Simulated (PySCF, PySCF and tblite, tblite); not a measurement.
# C₅H₈O₃: conformers and averaged spectra

Which conformers does C₅H₈O₃ (`CC(=O)O[C@@H]1CCO1`) populate, and what do their averaged NMR parameters look like?

Programs: PySCF 2.14.0 with density-fitted response routines of our own, and tblite 0.8.0. All values are computed, except where a source is named. Atoms count from 0 throughout.

### Step 1. The molecule as given

16 atoms, charge 0, multiplicity 1; geometry from: MMFF94s geometry.

Bonds of the start (Å): C0–C1 1.51, C0–H10 1.09, C0–H8 1.09, C0–H9 1.09, C1–O2 1.22, C1–O3 1.35, C4–C5 1.54, C4–H11 1.09, C4–O7 1.46, C5–C6 1.52, C5–H12 1.08, C5–H13 1.09, C6–H14 1.10, C6–H15 1.08, C6–O7 1.45, O3–C4 1.44.

### Step 2. GFN2-xTB relaxation, conformer 1

The job: settings as JSON, then the geometry in Å.

```
{"job": {"xc": "GFN2-xTB", "basis": "xTB", "kind": "relax"}, "charge": 0, "multiplicity": 1}
C      2.967900    -0.008900    -0.058800
C      1.640500     0.446300     0.496300
O      1.527300     1.352800     1.310400
O      0.644300    -0.331300     0.011500
C     -0.679800     0.081100     0.391700
C     -1.804200    -0.893900     0.004500
C     -2.409300     0.297600    -0.725800
O     -1.220300     1.097000    -0.499500
H      3.753500     0.668600     0.280800
H      3.183700    -1.016600     0.297000
H      2.921300     0.022000    -1.151700
H     -0.755100     0.398100     1.434500
H     -1.500000    -1.717300    -0.632300
H     -2.380500    -1.277500     0.843500
H     -3.288300     0.750500    -0.239600
H     -2.608600     0.140500    -1.774000
```

Command:

```sh
> OMP_NUM_THREADS=1 python ens_run.py task.json out
```

This one command runs the whole study; its stages follow in the order run.

Standard output:

```text
step      E/eV     max force
  0    -733.81570    2.151
  1    -733.88648    2.339
  2    -733.92430    0.555
  3    -733.93314    0.300
  4    -733.94106    0.308
  5    -733.94684    0.281
  6    -733.95167    0.157
  7    -733.95380    0.102
  8    -733.95597    0.132
  9    -733.95826    0.162
 10    -733.96065    0.140
 11    -733.96245    0.091
 12    -733.96361    0.085
 13    -733.96445    0.083
 14    -733.96522    0.085
 15    -733.96603    0.075
 16    -733.96697    0.086
 17    -733.96807    0.105
 18    -733.96929    0.106
 19    -733.97063    0.117
 20    -733.97224    0.124
 21    -733.97430    0.123
 22    -733.97670    0.158
 23    -733.97887    0.119
 24    -733.98047    0.089
 25    -733.98173    0.091
 26    -733.98284    0.093
 27    -733.98366    0.083
 28    -733.98413    0.040
 29    -733.98437    0.030
 30    -733.98437    0.030
 31    -733.98445    0.028
 32    -733.98461    0.047
 33    -733.98468    0.044
 34    -733.98477    0.049
 35    -733.98501    0.033
 36    -733.98510    0.027
 37    -733.98529    0.033
 38    -733.98546    0.042
 39    -733.98571    0.055
 40    -733.98598    0.064
 41    -733.98629    0.060
 42    -733.98663    0.044
 43    -733.98702    0.052
 44    -733.98746    0.055
 45    -733.98791    0.063
 46    -733.98832    0.059
 47    -733.98872    0.054
 48    -733.98916    0.057
 49    -733.98964    0.050
 50    -733.99004    0.060
 51    -733.99032    0.047
 52    -733.99051    0.033
 53    -733.99064    0.024
 54    -733.99075    0.025
 55    -733.99082    0.025
 56    -733.99089    0.021
 57    -733.99096    0.025
 58    -733.99105    0.026
 59    -733.99113    0.029
 60    -733.99120    0.027
 61    -733.99127    0.026
 62    -733.99133    0.017
 63    -733.99139    0.022
 64    -733.99144    0.021
 65    -733.99151    0.028
 66    -733.99161    0.030
 67    -733.99174    0.026
 68    -733.99191    0.033
 69    -733.99208    0.029
 70    -733.99222    0.028
 71    -733.99233    0.031
 72    -733.99244    0.030
 73    -733.99254    0.027
 74    -733.99262    0.024
 75    -733.99266    0.016
 76    -733.99268    0.010
 77    -733.99270    0.019
 78    -733.99271    0.011
 79    -733.99271    0.008
 80    -733.99272    0.005
 81    -733.99272    0.005
 82    -733.99273    0.008
 83    -733.99274    0.006
 84    -733.99274    0.005
 85    -733.99275    0.005
 86    -733.99275    0.005
 87    -733.99276    0.006
 88    -733.99276    0.006
 89    -733.99277    0.007
 90    -733.99278    0.006
 91    -733.99278    0.005
 92    -733.99279    0.005
 93    -733.99279    0.005
 94    -733.99280    0.004
 95    -733.99280    0.004
 96    -733.99280    0.004
```

Relaxing gained 0.177 eV and moved the atoms by 0.23 Å on average (rms).

**GFN2-xTB relaxation, conformer 2**

The job: settings as JSON, then the geometry in Å.

```
{"job": {"xc": "GFN2-xTB", "basis": "xTB", "kind": "relax"}, "charge": 0, "multiplicity": 1}
C      2.745900    -0.686500     0.012400
C      1.237700    -0.562700     0.021400
O      0.499700    -1.520000     0.199600
O      0.888500     0.742500    -0.136200
C     -0.507900     1.045200    -0.265900
C     -1.533300     0.546300     0.743800
C     -2.189400    -0.126200    -0.455500
O     -1.175400     0.377700    -1.356800
H      3.136000    -0.275700    -0.918700
H      3.155700    -0.160500     0.878300
H      3.016700    -1.740700     0.068500
H     -0.600800     2.127400    -0.420400
H     -1.166000    -0.127300     1.531600
H     -2.122100     1.334400     1.210400
H     -3.187100     0.256500    -0.707600
H     -2.205700    -1.221300    -0.416400
```

Standard output:

```text
step      E/eV     max force
  0    -733.82870    2.039
  1    -733.89080    2.096
  2    -733.92870    0.532
  3    -733.94160    0.456
  4    -733.95625    0.284
  5    -733.96232    0.253
  6    -733.96698    0.151
  7    -733.96867    0.092
  8    -733.97015    0.081
  9    -733.97129    0.074
 10    -733.97234    0.081
 11    -733.97321    0.074
 12    -733.97395    0.066
 13    -733.97456    0.074
 14    -733.97513    0.081
 15    -733.97567    0.070
 16    -733.97612    0.046
 17    -733.97639    0.041
 18    -733.97653    0.029
 19    -733.97653    0.029
 20    -733.97658    0.028
 21    -733.97670    0.039
 22    -733.97674    0.041
 23    -733.97680    0.039
 24    -733.97701    0.021
 25    -733.97706    0.023
 26    -733.97728    0.029
 27    -733.97739    0.022
 28    -733.97752    0.028
 29    -733.97763    0.033
 30    -733.97780    0.034
 31    -733.97798    0.035
 32    -733.97815    0.032
 33    -733.97830    0.030
 34    -733.97845    0.024
 35    -733.97860    0.029
 36    -733.97871    0.028
 37    -733.97879    0.021
 38    -733.97884    0.017
 39    -733.97889    0.022
 40    -733.97893    0.023
 41    -733.97897    0.015
 42    -733.97900    0.016
 43    -733.97903    0.020
 44    -733.97906    0.019
 45    -733.97910    0.016
 46    -733.97913    0.012
 47    -733.97916    0.012
 48    -733.97918    0.014
 49    -733.97920    0.011
 50    -733.97922    0.010
 51    -733.97923    0.009
 52    -733.97924    0.007
 53    -733.97925    0.008
 54    -733.97926    0.008
 55    -733.97927    0.008
 56    -733.97928    0.009
 57    -733.97929    0.009
 58    -733.97930    0.006
 59    -733.97930    0.007
 60    -733.97931    0.007
 61    -733.97932    0.011
 62    -733.97933    0.010
 63    -733.97934    0.010
 64    -733.97935    0.011
 65    -733.97937    0.010
 66    -733.97938    0.011
 67    -733.97939    0.009
 68    -733.97940    0.008
 69    -733.97941    0.009
 70    -733.97942    0.011
 71    -733.97944    0.014
 72    -733.97946    0.014
 73    -733.97949    0.012
 74    -733.97951    0.011
 75    -733.97953    0.013
 76    -733.97955    0.016
 77    -733.97958    0.016
 78    -733.97962    0.016
 79    -733.97966    0.017
 80    -733.97970    0.015
 81    -733.97973    0.014
 82    -733.97975    0.013
 83    -733.97978    0.014
 84    -733.97981    0.018
 85    -733.97987    0.027
 86    -733.97992    0.033
 87    -733.98001    0.038
 88    -733.98012    0.061
 89    -733.98029    0.044
 90    -733.98052    0.055
 91    -733.98060    0.081
 92    -733.98090    0.043
 93    -733.98100    0.018
 94    -733.98106    0.021
 95    -733.98109    0.018
 96    -733.98114    0.018
 97    -733.98119    0.024
 98    -733.98124    0.021
 99    -733.98127    0.017
100    -733.98130    0.011
101    -733.98131    0.012
102    -733.98133    0.016
103    -733.98134    0.030
104    -733.98139    0.013
105    -733.98142    0.010
106    -733.98144    0.009
107    -733.98145    0.008
108    -733.98146    0.007
109    -733.98147    0.006
110    -733.98147    0.007
111    -733.98148    0.007
112    -733.98148    0.006
113    -733.98149    0.007
114    -733.98150    0.007
115    -733.98150    0.005
116    -733.98151    0.005
117    -733.98151    0.006
118    -733.98152    0.008
119    -733.98153    0.010
120    -733.98154    0.009
121    -733.98154    0.009
122    -733.98156    0.008
123    -733.98157    0.007
124    -733.98158    0.007
125    -733.98159    0.006
126    -733.98160    0.009
127    -733.98161    0.010
128    -733.98162    0.007
129    -733.98163    0.005
130    -733.98163    0.004
131    -733.98163    0.004
132    -733.98163    0.004
133    -733.98164    0.003
```

Gain 0.153 eV; displacement 0.19 Å root mean square.

### Step 3. Shieldings, conformer 1: PBE0/pcSseg-1

The job: settings as JSON, then the geometry in Å.

```
{"job": {"xc": "PBE0", "basis": "pcSseg-1", "kind": "nmr", "pop": true}, "charge": 0, "multiplicity": 1}
C      2.903293    -0.012801    -0.126841
C      1.639743     0.380009     0.586671
O      1.580473     0.985978     1.618683
O      0.562002    -0.083481    -0.079636
C     -0.721413     0.232171     0.413987
C     -1.757302    -0.846597     0.089188
C     -2.384372     0.232526    -0.798897
O     -1.382183     1.177754    -0.402425
H      3.721283     0.616377     0.210133
H      3.130395    -1.049955     0.112461
H      2.766616     0.071559    -1.200504
H     -0.631657     0.568931     1.454455
H     -1.341337    -1.698871    -0.439555
H     -2.358483    -1.173192     0.931820
H     -3.381416     0.568847    -0.507362
H     -2.353241     0.039688    -1.873590
```

Standard output:

```text
coarse grid: 13648 points
cycle   1  E = -420.2066245483  dE =  1.418e+00  |g| = 1.037e+00  |ddm| = 3.499e+00
cycle   2  E = -419.8186848557  dE =  3.879e-01  |g| = 1.791e+00  |ddm| = 1.829e+00
cycle   3  E = -420.3885401983  dE = -5.699e-01  |g| = 3.007e-01  |ddm| = 1.316e+00
cycle   4  E = -420.4044233961  dE = -1.588e-02  |g| = 9.004e-02  |ddm| = 2.358e-01
cycle   5  E = -420.4056776424  dE = -1.254e-03  |g| = 2.313e-02  |ddm| = 5.650e-02
cycle   6  E = -420.4057918860  dE = -1.142e-04  |g| = 5.123e-03  |ddm| = 1.821e-02
cycle   7  E = -420.4057971105  dE = -5.224e-06  |g| = 1.243e-03  |ddm| = 3.967e-03
final grid: 132640 points
cycle   8  E = -420.4862824538  dE = -2.006e-05  |g| = 1.617e-02  |ddm| = 2.562e-02
cycle   9  E = -420.4862196767  dE =  6.278e-05  |g| = 2.485e-02  |ddm| = 2.284e-02
cycle  10  E = -420.4863281040  dE = -1.084e-04  |g| = 2.431e-03  |ddm| = 1.464e-02
cycle  11  E = -420.4863291664  dE = -1.062e-06  |g| = 4.298e-04  |ddm| = 1.612e-03
cycle  12  E = -420.4863291954  dE = -2.904e-08  |g| = 1.658e-04  |ddm| = 3.938e-04
cycle  13  E = -420.4863292011  dE = -5.645e-09  |g| = 2.670e-05  |ddm| = 1.344e-04
cycle  14  E = -420.4863292012  dE = -1.024e-10  |g| = 1.319e-05  |ddm| = 2.630e-05
converged SCF energy = -420.4863292012

GIAO shielding tensors (ppm)
atom      isotropic    diamagn.    paramagn.     s11        s22        s33       span
  0 C      163.351     248.684     -85.333    140.750    156.137    193.167     52.417
  1 C       12.256     249.037    -236.780    -94.717     60.726     70.761    165.478
  2 O     -104.681     402.866    -507.547   -398.482   -220.601    305.042    703.524
  3 O       72.686     406.127    -333.441   -102.134    137.078    183.115    285.249
  4 C       88.715     241.846    -153.132     60.211     87.422    118.511     58.300
  5 C      155.316     252.058     -96.742    132.724    150.659    182.565     49.841
  6 C      118.962     247.207    -128.246     89.172     99.015    168.697     79.525
  7 O      248.818     398.027    -149.208    155.835    251.246    339.374    183.539
  8 H       29.792      26.633       3.159     25.829     28.111     35.437      9.608
  9 H       29.393      28.041       1.352     26.317     27.829     34.034      7.717
 10 H       29.551      29.610      -0.059     25.371     29.399     33.884      8.513
 11 H       24.705      32.170      -7.466     20.427     25.529     28.158      7.731
 12 H       29.093      31.465      -2.373     26.260     27.941     33.077      6.817
 13 H       28.762      30.380      -1.617     25.967     27.143     33.178      7.211
 14 H       27.071      28.209      -1.138     24.700     25.006     31.508      6.808
 15 H       26.945      29.291      -2.346     24.346     24.568     31.920      7.574
```

Run time: 36 s. Hardware: 1 thread of Arm Neoverse V1, shared host; peak memory 0.78 GiB.

This run: HOMO -7.68 eV, LUMO 0.24 eV; dipole 3.18 D.

Orbitals, density, ELF and potential are computed afterwards from the orbital file.

Frontier orbitals at PBE0/pcSseg-1, with the share of their density that lies nearest to each atom:

```tsv
orbital	energy (eV)	lies on
HOMO	-7.68	O7 46 %; O2 19 %; H15 7 %
LUMO	0.24	C1 45 %; O2 26 %; H9 8 %
```

ELF in a plane through or near 6 of the atoms.

Ten even steps from ' ' (0.00) to '@' (1.00):
```
                                                        
                                                        
                                                        
                ::::----      ..                        
              --**######::  **@@==                      
              **%%%%**%%::::@@@@##                      
              --####==%%..==@@@@##                      
        --==    --##%%**  --@@%%==..      ::::          
      ::%%@@%%::==::##----==--%%--......==%%##::        
      ++@@@@@@**%%##..##**%%**..++::++++##@@@@++        
      ++@@@@@@----%%==**--****--::==##==##@@%%==        
      ..**####----++..==%%%%--    ==++--====--          
        ....==%%@@%%  ::%%##::    ::##%%**..            
            ==@@@@@@..  ====      --%%@@%%..            
            ==@@@@@@::            --%%@@@@::            
              ==++--                --**==              
                                                        
                                                        
                                                        
                                                        
```
The map spans 12.7 Å across and 8.6 Å up, centred on the molecule. Atoms in the plane (x, y in Å): C0 (-2.9, -0.4), C1 (-1.7, 0.5), O2 (-1.8, 1.7), O3 (-0.5, -0.2), C4 (0.7, 0.5), H11 (0.5, 1.6).

log10 of the density (e/Å³) in the same plane.

Ten even steps from ' ' (-4.0) to '@' (1.4):
```
                                                        
                  ......                                
              ..::------::........                      
            ..--====++==--------::..                    
            ::==++******========--::..                  
        ....--++**%%%%##++++****++==--::::....          
      ..::::--++##%%@@##****####**++==----::::..        
      ::--====++**##%%##****####**++========--::..      
    ..--==++******##@@########@@##****++++++==--::      
    ..--++**########%%##%%%%############****++--::      
    ..==++**##@@########@@%%##****########**++--::      
    ..--++**##%%####****%%##**++++**####**++==--::      
    ..--==++**####**++++****++==++****##**++--::..      
      ::--==++**##**++==++====--==++******==--::        
      ..::--==++++++==------::::--==++++++--::..        
        ..::----==--::..      ..::----==--::..          
          ....::::::..          ....::::::..            
                                      ..                
                                                        
                                                        
```
The map spans 12.7 Å across and 8.6 Å up, centred on the molecule. Atoms in the plane (x, y in Å): C0 (-2.9, -0.4), C1 (-1.7, 0.5), O2 (-1.8, 1.7), O3 (-0.5, -0.2), C4 (0.7, 0.5), H11 (0.5, 1.6).

On the surface of density 0.002 e/bohr³ the electrostatic potential runs from -1.67 V near O2 to 0.99 V near H9.

### Step 4. Shieldings, conformer 2: PBE0/pcSseg-1

The job: settings as JSON, then the geometry in Å.

```
{"job": {"xc": "PBE0", "basis": "pcSseg-1", "kind": "nmr", "pop": false}, "charge": 0, "multiplicity": 1}
C      2.700171    -0.693488     0.007823
C      1.199817    -0.580496     0.016772
O      0.438149    -1.502246     0.090294
O      0.841154     0.719102    -0.065964
C     -0.514028     1.087118    -0.211256
C     -1.542553     0.515056     0.772390
C     -2.152492    -0.128139    -0.477577
O     -1.161130     0.493636    -1.311603
H      3.042787    -0.627016    -1.023000
H      3.140821     0.124532     0.569393
H      2.997386    -1.653163     0.419550
H     -0.468138     2.180801    -0.291992
H     -1.138247    -0.181894     1.499133
H     -2.155397     1.265909     1.262191
H     -3.156757     0.204989    -0.745707
H     -2.079141    -1.215756    -0.521856
```

Standard output:

```text
coarse grid: 13648 points
cycle   1  E = -420.2082547407  dE =  1.419e+00  |g| = 1.031e+00  |ddm| = 3.502e+00
cycle   2  E = -419.8304102451  dE =  3.778e-01  |g| = 1.772e+00  |ddm| = 1.766e+00
cycle   3  E = -420.3875676901  dE = -5.572e-01  |g| = 3.027e-01  |ddm| = 1.283e+00
cycle   4  E = -420.4037325570  dE = -1.616e-02  |g| = 8.716e-02  |ddm| = 2.340e-01
cycle   5  E = -420.4048922660  dE = -1.160e-03  |g| = 2.360e-02  |ddm| = 5.466e-02
cycle   6  E = -420.4050102394  dE = -1.180e-04  |g| = 5.220e-03  |ddm| = 1.821e-02
cycle   7  E = -420.4050158412  dE = -5.602e-06  |g| = 1.086e-03  |ddm| = 4.260e-03
final grid: 132640 points
cycle   8  E = -420.4854483845  dE = -2.101e-05  |g| = 1.632e-02  |ddm| = 2.677e-02
cycle   9  E = -420.4853834579  dE =  6.493e-05  |g| = 2.521e-02  |ddm| = 2.282e-02
cycle  10  E = -420.4854949129  dE = -1.115e-04  |g| = 2.423e-03  |ddm| = 1.447e-02
cycle  11  E = -420.4854959762  dE = -1.063e-06  |g| = 4.259e-04  |ddm| = 1.649e-03
cycle  12  E = -420.4854960052  dE = -2.899e-08  |g| = 1.595e-04  |ddm| = 3.846e-04
cycle  13  E = -420.4854960105  dE = -5.234e-09  |g| = 2.549e-05  |ddm| = 1.295e-04
cycle  14  E = -420.4854960106  dE = -8.833e-11  |g| = 1.384e-05  |ddm| = 2.540e-05
converged SCF energy = -420.4854960106

GIAO shielding tensors (ppm)
atom      isotropic    diamagn.    paramagn.     s11        s22        s33       span
  0 C      162.118     249.127     -87.009    138.595    154.382    193.376     54.781
  1 C       11.278     250.941    -239.662    -95.178     59.555     69.458    164.636
  2 O     -123.528     405.272    -528.801   -425.901   -236.650    291.966    717.866
  3 O       80.437     404.450    -324.013    -71.909    123.361    189.857    261.766
  4 C       81.526     243.182    -161.657     59.595     84.968    100.013     40.418
  5 C      156.821     252.948     -96.126    134.753    155.315    180.396     45.643
  6 C      118.177     246.700    -128.523     87.032     98.420    169.081     82.049
  7 O      243.626     399.110    -155.484    152.380    257.837    320.662    168.282
  8 H       29.275      27.750       1.524     26.199     27.677     33.949      7.750
  9 H       29.577      28.808       0.769     25.618     29.104     34.009      8.391
 10 H       29.821      27.635       2.186     25.993     28.265     35.205      9.212
 11 H       25.997      30.471      -4.474     21.458     26.986     29.547      8.089
 12 H       28.380      32.144      -3.764     24.530     29.297     31.312      6.782
 13 H       29.001      30.601      -1.600     26.116     27.294     33.595      7.479
 14 H       27.128      28.546      -1.418     24.836     25.120     31.426      6.590
 15 H       26.527      30.017      -3.490     23.546     25.146     30.889      7.344
```

It took 28 s on 1 thread of Arm Neoverse V1, shared host; peak memory 0.8 GiB.

In short: HOMO -7.63 eV, LUMO 0.16 eV; dipole 2.04 D.

(Part 1 of 2 ends here.)
